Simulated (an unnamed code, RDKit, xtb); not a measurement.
**C4H6BrFO2: which of the isomers drawn lies lowest?**

Which of a sample of isomers of C4H6BrFO2 is the most stable in the gas at 298.15 K, and what are its properties? The sample is small against all isomers, and the most stable one of this formula need not be in it.

The funnel: GFN2-xTB relaxations, single points with a density functional, relaxations at PBE0-D3(BJ)/def2-SVP, harmonic vibrations (at GFN2-xTB), and a last energy at a higher level. All values are calculated.

## Step 1: Drawing up candidates

Isomers were taken from a list of plausible structures; this is a sample, not all of them. That gives 6 candidates.

| label | SMILES | spin |
| --- | --- | --- |
| c497 | C[C@](F)(Br)COC=O | singlet |
| c571 | C[C@](F)(CBr)OC=O | singlet |
| c661 | C[C@@H](Br)[C@H](F)C(=O)O | singlet |
| c765 | C[C@](F)(Br)CC(=O)O | singlet |
| c799 | CO[C@@H]1OC[C@]1(F)Br | singlet |
| c933 | COC[C@H](F)C(=O)Br | singlet |

Candidates are built by distance geometry, with a force field where one applies, in up to four conformers (letters a to d).

## Step 2: Search with GFN2-xTB

All 20 starts are relaxed the same way. One of them, c799a (taken from a list of plausible isomers, embedded by distance geometry and MMFF94), in full:

Contents of start.xyz:

```xyz
14
c799a
C      1.893758     0.492884    -1.461743
C     -0.408388    -0.059574    -1.436128
C     -1.650249    -0.207398    -3.023012
C     -1.904790     0.370946    -1.630271
Br    -2.318802     2.279409    -1.493789
F     -2.836665    -0.344947    -0.834500
O      0.540803     0.952067    -1.470400
O     -0.503958    -0.895735    -2.662743
H      2.127826    -0.160311    -0.644626
H      2.139823    -0.111082    -2.420366
H      2.642131     1.341302    -1.392657
H     -0.306375    -0.715850    -0.520508
H     -1.494283     0.545170    -3.819037
H     -2.493207    -0.875007    -3.339468
```

On the command line:

```sh
xtb start.xyz --gfn 2 --opt
```

The program printed, shortened:

```text
* xtb version 6.7.1
[...]
          :  # basis functions                  44          :
[...]
          :  # electrons                        48          :
[...]
          :  Hamiltonian                  GFN2-xTB          :
[...]
          :  net charge                          0          :
          :  unpaired electrons                  0          :
[...]
   *** convergence criteria satisfied after 14 iterations ***
[...]
   *** GEOMETRY OPTIMIZATION CONVERGED AFTER 14 ITERATIONS ***
[...]
   *** convergence criteria satisfied after 3 iterations ***
[...]
         ::                     SUMMARY                     ::
         :::::::::::::::::::::::::::::::::::::::::::::::::::::
         :: total energy             -28.542119579826 Eh    ::
         :: gradient norm              0.000942546619 Eh/a0 ::
         :: HOMO-LUMO gap              5.035907918839 eV    ::
         ::.................................................::
         :: SCC energy               -28.712012453126 Eh    ::
         :: -> isotropic ES            0.054929331078 Eh    ::
         :: -> anisotropic ES         -0.002258310528 Eh    ::
         :: -> anisotropic XC         -0.012763743362 Eh    ::
         :: -> dispersion             -0.010037928588 Eh    ::
         :: repulsion energy           0.169892873300 Eh    ::
         :: add. restraining           0.000000000000 Eh    ::
         :: total charge               0.000000000000 e     ::
         :::::::::::::::::::::::::::::::::::::::::::::::::::::
[...]
        24        2.0000           -0.4315001             -11.7417 (HOMO)
        25                         -0.2464338              -6.7058 (LUMO)
[...]
     #   Z          covCN         q      C6AA      α(0)
     1   6          3.657     0.033    20.306     6.468
     2   6          4.002     0.264    16.512     5.773
     3   6          4.032     0.081    19.155     6.217
     4   6          3.705     0.217    17.334     5.952
     5  35          1.070    -0.103   187.853    22.099
     6   9          0.858    -0.213    11.366     3.983
     7   8          1.709    -0.293    18.864     5.864
     8   8          1.751    -0.339    19.671     5.989
     9   1          0.924     0.044     2.397     2.421
    10   1          0.924     0.059     2.215     2.327
    11   1          0.925     0.082     1.960     2.189
    12   1          0.923     0.027     2.627     2.535
    13   1          0.924     0.073     2.058     2.243
    14   1          0.924     0.068     2.110     2.272
[...]
     #   Z sym  total        # sym  WBO       # sym  WBO       # sym  WBO
 ---------------------------------------------------------------------------
     1   6      3.927 --    10      0.981     9      0.979    11      0.979
                             7      0.959
     2   6      3.938 --     7      1.033     4      0.952    12      0.945
                             8      0.940
     3   6      3.943 --     4      0.977     8      0.973    13      0.969
                            14      0.967
     4   6      3.887 --     3      0.977     6      0.965     2      0.952
                             5      0.946
     5  35      1.073 --     4      0.946
     6   9      1.074 --     4      0.965
     7   8      2.128 --     2      1.033     1      0.959
     8   8      2.039 --     3      0.973     2      0.940
     9   1      0.998 --     1      0.979
[...]
molecular dipole:
                 x           y           z       tot (Debye)
 q only:        0.599      -0.247      -0.270
   full:        0.788      -1.206      -0.221       3.704
molecular quadrupole (traceless):
[...]
          | TOTAL ENERGY              -28.542119579826 Eh   |
          | GRADIENT NORM               0.000942546619 Eh/α |
          | HOMO-LUMO GAP               5.035907918839 eV   |
           -------------------------------------------------
[...]
```

## Step 3: Distinct minima at GFN2-xTB

20 of the 20 relaxations converged. 20 distinct structures remain:

| label | start | SMILES after | spin | energy (kcal/mol) |
| --- | --- | --- | --- | --- |
| c765a | drawn | C[C@](F)(Br)CC(=O)O | singlet | 0.0 |
| c765b | drawn | C[C@](F)(Br)CC(=O)O | singlet | 0.1 |
| c765c | drawn | C[C@](F)(Br)CC(=O)O | singlet | 2.5 |
| c571c | drawn | C[C@](F)(CBr)OC=O | singlet | 5.8 |
| c661c | drawn | C[C@@H](Br)[C@H](F)C(=O)O | singlet | 5.9 |
| c661d | drawn | C[C@@H](Br)[C@H](F)C(=O)O | singlet | 6.9 |
| c571d | drawn | C[C@](F)(CBr)OC=O | singlet | 7.0 |
| c571b | drawn | C[C@](F)(CBr)OC=O | singlet | 7.3 |
| c661b | drawn | C[C@@H](Br)[C@H](F)C(=O)O | singlet | 7.5 |
| c661a | drawn | C[C@@H](Br)[C@H](F)C(=O)O | singlet | 8.0 |
| c571a | drawn | C[C@](F)(CBr)OC=O | singlet | 8.1 |
| c497a | drawn | C[C@](F)(Br)COC=O | singlet | 10.1 |
| c497c | drawn | C[C@](F)(Br)COC=O | singlet | 10.3 |
| c497d | drawn | C[C@](F)(Br)COC=O | singlet | 11.0 |
| c497b | drawn | C[C@](F)(Br)COC=O | singlet | 11.4 |
| c933b | drawn | COC[C@H](F)C(=O)Br | singlet | 25.9 |
| c933c | drawn | COC[C@H](F)C(=O)Br | singlet | 26.0 |
| c933a | drawn | COC[C@H](F)C(=O)Br | singlet | 27.0 |
| c933d | drawn | COC[C@H](F)C(=O)Br | singlet | 27.3 |
| c799a | drawn | CO[C@@H]1OC[C@]1(F)Br | singlet | 28.9 |

## Step 4: Single points on the low minima

A choice of the minima (the low ones first, few conformers of a pattern, up to a cap) and the lowest that fell apart get a single point at r2SCAN-D4/def2-SVP on the tight-binding geometry, and one at HF/STO-3G for comparison. The lowest singlets are also tried as triplets at the same geometry (label ending in t). Within 30 kcal/mol but not screened, among others: c765c, c571b, c661b, c661a, c571a, c497d, c497b, c933a, c933d. The first, c765a:

Contents of input.yaml:

```yaml
crystal:
  periodic: [false, false, false]
  atoms:
    - symbol: C
      position_ang: [-0.036880, 1.879016, -1.250198]
    - symbol: C
      position_ang: [-0.466007, 0.432967, -1.317487]
    - symbol: C
      position_ang: [0.613302, -0.584308, -0.962018]
    - symbol: C
      position_ang: [1.742509, -0.580495, -1.980367]
    - symbol: Br
      position_ang: [-2.000325, 0.146915, -0.070031]
    - symbol: F
      position_ang: [-0.957062, 0.146555, -2.556286]
    - symbol: O
      position_ang: [2.355254, 0.384702, -2.343213]
    - symbol: O
      position_ang: [1.983653, -1.810733, -2.425400]
    - symbol: H
      position_ang: [0.832573, 2.022850, -1.890272]
    - symbol: H
      position_ang: [0.221257, 2.147025, -0.229177]
    - symbol: H
      position_ang: [-0.845159, 2.521073, -1.595223]
    - symbol: H
      position_ang: [1.024646, -0.336221, 0.018324]
    - symbol: H
      position_ang: [0.190310, -1.590395, -0.932308]
    - symbol: H
      position_ang: [2.702984, -1.814257, -3.077644]
basis:
  gaussian:
    orbitals: def2-SVP
hamiltonian:
  xc: {name: r2SCAN}
  dispersion: d4
scf:
  lower_state_search: "off"
```

On the command line:

```sh
dft run input.yaml --threads 4 --pin off --max-ram 7830MiB --events-out events.jsonl --progress --plain --runs-dir runs
```

The program printed, shortened:

```text
Warning: RAYON_NUM_THREADS=4 ignored (pool sized by the plan → 4); use --threads N
Functional definition: r2SCAN
  name "r2SCAN"
[...]
1759 factors; their error is unknown
[...]
mean field -81081.16134823 eV, -2979.6777207624 hartree, gradient 2.3e-6 eV, S^2 0.000000; 0 other end points of the search recorded, 0 dependent functions left out
reference -81081.16135742 eV, -2979.6777211002 hartree; 45, 45 occupied and 115, 115 virtual orbitals, 1759 factors
Total energy: -81081.25563608 eV, -2979.6811857771 hartree
Checks for a lower state left out: stability, starts, cluster_reference, orbital_swaps, neighbouring_geometries, increment
```

It took 2.7 s on 4 threads of Arm Neoverse V1, shared host; peak memory 0.24 GiB.

Relative energies in kcal/mol, each column from its lowest structure that stays in one piece:

| label | SMILES | spin | GFN2-xTB | HF/STO-3G | r2SCAN-D4/def2-SVP |
| --- | --- | --- | --- | --- | --- |
| c765b | C[C@](F)(Br)CC(=O)O | singlet | 0.1 | 0.8 | 0.0 |
| c765a | C[C@](F)(Br)CC(=O)O | singlet | 0.0 | 0.7 | 0.2 |
| c661c | C[C@@H](Br)[C@H](F)C(=O)O | singlet | 5.9 | 7.1 | 7.8 |
| c661d | C[C@@H](Br)[C@H](F)C(=O)O | singlet | 6.9 | 8.1 | 8.7 |
| c571c | C[C@](F)(CBr)OC=O | singlet | 5.8 | 0.0 | 10.8 |
| c571d | C[C@](F)(CBr)OC=O | singlet | 7.0 | 1.1 | 12.4 |
| c497a | C[C@](F)(Br)COC=O | singlet | 10.1 | 5.7 | 14.4 |
| c497c | C[C@](F)(Br)COC=O | singlet | 10.3 | 6.0 | 15.1 |
| c933c | COC[C@H](F)C(=O)Br | singlet | 26.0 | 13.3 | 34.9 |
| c933b | COC[C@H](F)C(=O)Br | singlet | 25.9 | 14.6 | 37.1 |
| c799a | CO[C@@H]1OC[C@]1(F)Br | singlet | 28.9 | 4.9 | 55.9 |
| c765bt | C[C@](F)(Br)CC(=O)O | triplet | – | – | 122.5 |
| c661ct | C[C@@H](Br)[C@H](F)C(=O)O | triplet | – | – | 123.4 |

Measured from c765b, GFN2-xTB misplaces c799a by 27 kcal/mol against r2SCAN-D4/def2-SVP, so minima dropped on its energies alone could hide the lowest isomer.

## Step 5: Third filter: density-functional geometries

4 candidates are relaxed at PBE0-D3(BJ)/def2-SVP (chosen among the lowest in one piece, one conformer a pattern). The first, c765b:

Contents of input.yaml:

```yaml
crystal:
  periodic: [false, false, false]
  atoms:
    - {symbol: C, position_ang: [-0.870524, -0.515523, -2.121494]}
    - {symbol: C, position_ang: [0.329532, 0.379365, -1.923958]}
    - {symbol: C, position_ang: [0.246591, 1.325127, -0.731348]}
    - {symbol: C, position_ang: [0.247405, 0.591947, 0.597082]}
    - {symbol: Br, position_ang: [1.967037, -0.733019, -1.732433]}
    - {symbol: F, position_ang: [0.533776, 1.131605, -3.046838]}
    - {symbol: O, position_ang: [-0.413588, -0.373694, 0.860991]}
    - {symbol: O, position_ang: [1.074902, 1.171152, 1.460538]}
    - {symbol: H, position_ang: [-0.715297, -1.165592, -2.980166]}
    - {symbol: H, position_ang: [-1.030267, -1.118172, -1.231592]}
    - {symbol: H, position_ang: [-1.750815, 0.099907, -2.301979]}
    - {symbol: H, position_ang: [1.090787, 2.017321, -0.750366]}
    - {symbol: H, position_ang: [-0.680336, 1.901730, -0.807902]}
    - {symbol: H, position_ang: [1.081824, 0.701038, 2.309942]}
basis:
  gaussian:
    orbitals: def2-SVP
hamiltonian:
  xc: pbe0
  dispersion: d3bj
magnetization:
  spin_polarized: false
  initial_magnetization: 0
relax:
  f_tol: 0.006
scf:
  lower_state_search: "off"
```

On the command line:

```sh
dft run input.yaml --threads 4 --pin off --max-ram 7830MiB --events-out events.jsonl --progress --plain --runs-dir runs
```

The program printed, shortened:

```text
Warning: RAYON_NUM_THREADS=4 ignored (pool sized by the plan → 4); use --threads N
[...]
Functional definition: PBE0
  name "PBE0"
[...]
1746 factors; integrals over basis functions are off by at most 3.0e-4 eV
[...]
mean field -81067.09525685 eV, -2979.1608014387 hartree, gradient 4.1e-6 eV, S^2 0.000000; 0 other end points of the search recorded, 0 dependent functions left out
[...]
reference -81067.09528285 eV, -2979.1608023939 hartree; 45, 45 occupied and 115, 115 virtual orbitals, 1746 factors
relax step   1: F+E_penalty+E_count = -81067.42508937 eV  Δ(F+E_penalty+E_count) = +0.000e0 eV  max|allowed force component| = 5.420e-1 eV/Å  Δτ_max = 0.0000 Å  (16 SCF iters, accepted)
[...]
relax step   4: F+E_penalty+E_count = -81067.46592639 eV  Δ(F+E_penalty+E_count) = -2.299e-3 eV  max|allowed force component| = 9.625e-2 eV/Å  Δτ_max = 0.0306 Å  (21 SCF iters, accepted)
[...]
Atom 5 at     0.449407     1.166993    -3.034007 Å, force    -0.000216     0.000436    -0.002274 eV/Å
Atom 6 at    -0.358462    -0.396052     0.873306 Å, force     0.001831    -0.000092     0.000831 eV/Å
Atom 7 at     1.005721     1.246195     1.514207 Å, force     0.001582     0.001140    -0.000652 eV/Å
Atom 8 at    -0.753621    -1.123423    -3.031389 Å, force     0.000313     0.000128    -0.000232 eV/Å
Atom 9 at    -0.983713    -1.186974    -1.245284 Å, force     0.000139    -0.000356     0.000035 eV/Å
Atom 10 at    -1.763844     0.102372    -2.208518 Å, force    -0.000394     0.000142    -0.000039 eV/Å
Atom 11 at     1.182108     1.952615    -0.781099 Å, force     0.000110     0.000408     0.000465 eV/Å
Atom 12 at    -0.590638     1.911846    -0.804044 Å, force     0.000494     0.000386     0.001212 eV/Å
Atom 13 at     0.904087     0.766974     2.351973 Å, force    -0.000429    -0.001099     0.001196 eV/Å
Dipole moment:    -0.212539     0.260293     0.305489 e Å
Checks for a lower state left out: stability, starts, cluster_reference, orbital_swaps, neighbouring_geometries, increment
```

It took 50 s on 4 threads of Arm Neoverse V1, shared host; peak memory 0.48 GiB.

Energy change by step (eV): 0.0000, -0.0307, -0.0385, -0.0408, -0.0415, -0.0419, -0.0420, -0.0422, -0.0424, -0.0425, -0.0426, -0.0425, -0.0426, -0.0426, -0.0426.

After the run. Bond lengths: C1–C2 1.504 Å, C2–C3 1.519 Å, C3–C4 1.508 Å, C2–Br5 1.979 Å, C2–F6 1.361 Å, C4–O7 1.203 Å, C4–O8 1.334 Å, C1–H9 1.098 Å, C1–H10 1.096 Å, C1–H11 1.102 Å, C3–H12 1.097 Å, C3–H13 1.105 Å, O8–H14 0.970 Å. Some angles: C1–C2–C3 116.4°, C1–C2–Br5 109.4°, C1–C2–F6 109.2°, C3–C2–Br5 108.2°, C3–C2–F6 106.6°, Br5–C2–F6 106.7°, C2–C3–C4 115.6°, C3–C4–O7 125.8°, C3–C4–O8 111.3°, O7–C4–O8 122.9°.

## Step 6: After refinement

| label | spin | r2SCAN-D4/def2-SVP (kcal/mol) | PBE0-D3(BJ)/def2-SVP, relaxed (kcal/mol) | time |
| --- | --- | --- | --- | --- |
| c765b | singlet | 0.0 | 0.0 | 50 s |
| c661c | singlet | 7.8 | 7.0 | 41 s |
| c571c | singlet | 10.8 | 11.1 | 30 s |
| c497a | singlet | 14.4 | 15.3 | 30 s |

c765b: Bond lengths: C1–C2 1.504 Å, C2–C3 1.519 Å, C3–C4 1.508 Å, C2–Br5 1.979 Å, C2–F6 1.361 Å, C4–O7 1.203 Å, C4–O8 1.334 Å, C1–H9 1.098 Å, C1–H10 1.096 Å, C1–H11 1.102 Å, C3–H12 1.097 Å, C3–H13 1.105 Å, O8–H14 0.970 Å. Some angles: C1–C2–C3 116.4°, C1–C2–Br5 109.4°, C1–C2–F6 109.2°, C3–C2–Br5 108.2°, C3–C2–F6 106.6°, Br5–C2–F6 106.7°, C2–C3–C4 115.6°, C3–C4–O7 125.8°, C3–C4–O8 111.3°, O7–C4–O8 122.9°.

c661c: Bond lengths: C1–C2 1.510 Å, C2–C3 1.528 Å, C3–C4 1.525 Å, C2–Br5 1.955 Å, C3–F6 1.371 Å, C4–O7 1.199 Å, C4–O8 1.332 Å, C1–H9 1.100 Å, C1–H10 1.098 Å, C1–H11 1.098 Å, C2–H12 1.099 Å, C3–H13 1.101 Å, O8–H14 0.971 Å. Some angles: C1–C2–C3 114.5°, C1–C2–Br5 111.3°, C3–C2–Br5 108.5°, C2–C3–C4 113.1°, C2–C3–F6 107.3°, C4–C3–F6 107.9°, C3–C4–O7 124.0°, C3–C4–O8 111.8°, O7–C4–O8 124.3°, C1–C2–H12 110.7°.

c571c: Bond lengths: C1–C2 1.506 Å, C2–C3 1.526 Å, C3–Br5 1.930 Å, C2–F6 1.370 Å, C2–O7 1.413 Å, C4–O7 1.344 Å, C4–O8 1.193 Å, C1–H9 1.098 Å, C1–H10 1.098 Å, C1–H11 1.097 Å, C3–H12 1.094 Å, C3–H13 1.097 Å, C4–H14 1.109 Å. Some angles: C1–C2–C3 114.7°, C1–C2–F6 108.9°, C1–C2–O7 106.1°, C3–C2–F6 105.4°, C3–C2–O7 113.5°, F6–C2–O7 108.1°, C2–C3–Br5 112.8°, C2–O7–C4 121.6°, O7–C4–O8 127.0°, C2–C1–H9 108.8°.

c497a: Bond lengths: C1–C2 1.505 Å, C2–C3 1.520 Å, C2–Br5 1.973 Å, C2–F6 1.356 Å, C3–O7 1.422 Å, C4–O7 1.337 Å, C4–O8 1.196 Å, C1–H9 1.097 Å, C1–H10 1.101 Å, C1–H11 1.098 Å, C3–H12 1.098 Å, C3–H13 1.098 Å, C4–H14 1.109 Å. Some angles: C1–C2–C3 115.7°, C1–C2–Br5 109.7°, C1–C2–F6 109.3°, C3–C2–Br5 105.4°, C3–C2–F6 108.9°, Br5–C2–F6 107.5°, C2–C3–O7 110.4°, C3–O7–C4 117.4°, O7–C4–O8 126.0°, C2–C1–H9 111.1°.

## Step 7: Are they minima? Harmonic frequencies

The lowest few in one piece go on as finalists (c497a drops out). In this search the thermal terms come from GFN2-xTB at its own nearest minimum. The first, c765b:

Contents of start.xyz:

```xyz
14
c765b
C     -0.866930    -0.530279    -2.114724
C      0.328557     0.365652    -1.940332
C      0.314437     1.282884    -0.729804
C      0.274733     0.591725     0.609693
Br     1.969185    -0.737336    -1.859502
F      0.449407     1.166993    -3.034007
O     -0.358462    -0.396052     0.873306
O      1.005721     1.246195     1.514207
H     -0.753621    -1.123423    -3.031389
H     -0.983713    -1.186974    -1.245284
H     -1.763844     0.102372    -2.208518
H      1.182108     1.952615    -0.781099
H     -0.590638     1.911846    -0.804044
H      0.904087     0.766974     2.351973
```

On the command line:

```sh
xtb start.xyz --gfn 2 --ohess tight
```

The program printed, shortened:

```text
* xtb version 6.7.1
[...]
          :  # basis functions                  44          :
[...]
          :  # electrons                        48          :
[...]
          :  Hamiltonian                  GFN2-xTB          :
[...]
          :  net charge                          0          :
          :  unpaired electrons                  0          :
[...]
   *** convergence criteria satisfied after 14 iterations ***
[...]
   *** GEOMETRY OPTIMIZATION CONVERGED AFTER 19 ITERATIONS ***
[...]
   *** convergence criteria satisfied after 3 iterations ***
[...]
         ::                     SUMMARY                     ::
         :::::::::::::::::::::::::::::::::::::::::::::::::::::
         :: total energy             -28.588046365846 Eh    ::
         :: gradient norm              0.000164039217 Eh/a0 ::
         :: HOMO-LUMO gap              4.234096078806 eV    ::
         ::.................................................::
         :: SCC energy               -28.796762316788 Eh    ::
         :: -> isotropic ES            0.065397772816 Eh    ::
         :: -> anisotropic ES          0.001442991664 Eh    ::
         :: -> anisotropic XC         -0.005180595491 Eh    ::
         :: -> dispersion             -0.010524969210 Eh    ::
         :: repulsion energy           0.208715950941 Eh    ::
         :: add. restraining           0.000000000000 Eh    ::
         :: total charge               0.000000000000 e     ::
         :::::::::::::::::::::::::::::::::::::::::::::::::::::
[...]
        24        2.0000           -0.4212510             -11.4628 (HOMO)
        25                         -0.2656504              -7.2287 (LUMO)
[...]
molecular dipole:
                 x           y           z       tot (Debye)
 q only:       -0.447       0.430       0.615
   full:       -0.900       0.801       0.655       3.486
molecular quadrupole (traceless):
[...]
          | TOTAL ENERGY              -28.588046365885 Eh   |
          | TOTAL ENTHALPY            -28.480575468574 Eh   |
          | TOTAL FREE ENERGY         -28.525683232949 Eh   |
          | GRADIENT NORM               0.000163982645 Eh/α |
[...]
```

## Step 8: Thermal terms of the finalists

As xtb prints them, at 298.15 K, with its own treatment of low modes:

| label | SMILES | spin | lowest mode (cm⁻¹) | zero-point (kcal/mol) | G − E (kcal/mol) |
| --- | --- | --- | --- | --- | --- |
| c765b | C[C@](F)(Br)CC(=O)O | singlet | 31 | 61.1 | 39.1 |
| c661c | C[C@@H](Br)[C@H](F)C(=O)O | singlet | 32 | 61.5 | 39.4 |
| c571c | C[C@](F)(CBr)OC=O | singlet | 40 | 60.8 | 38.8 |

[end of part 1 of 2]
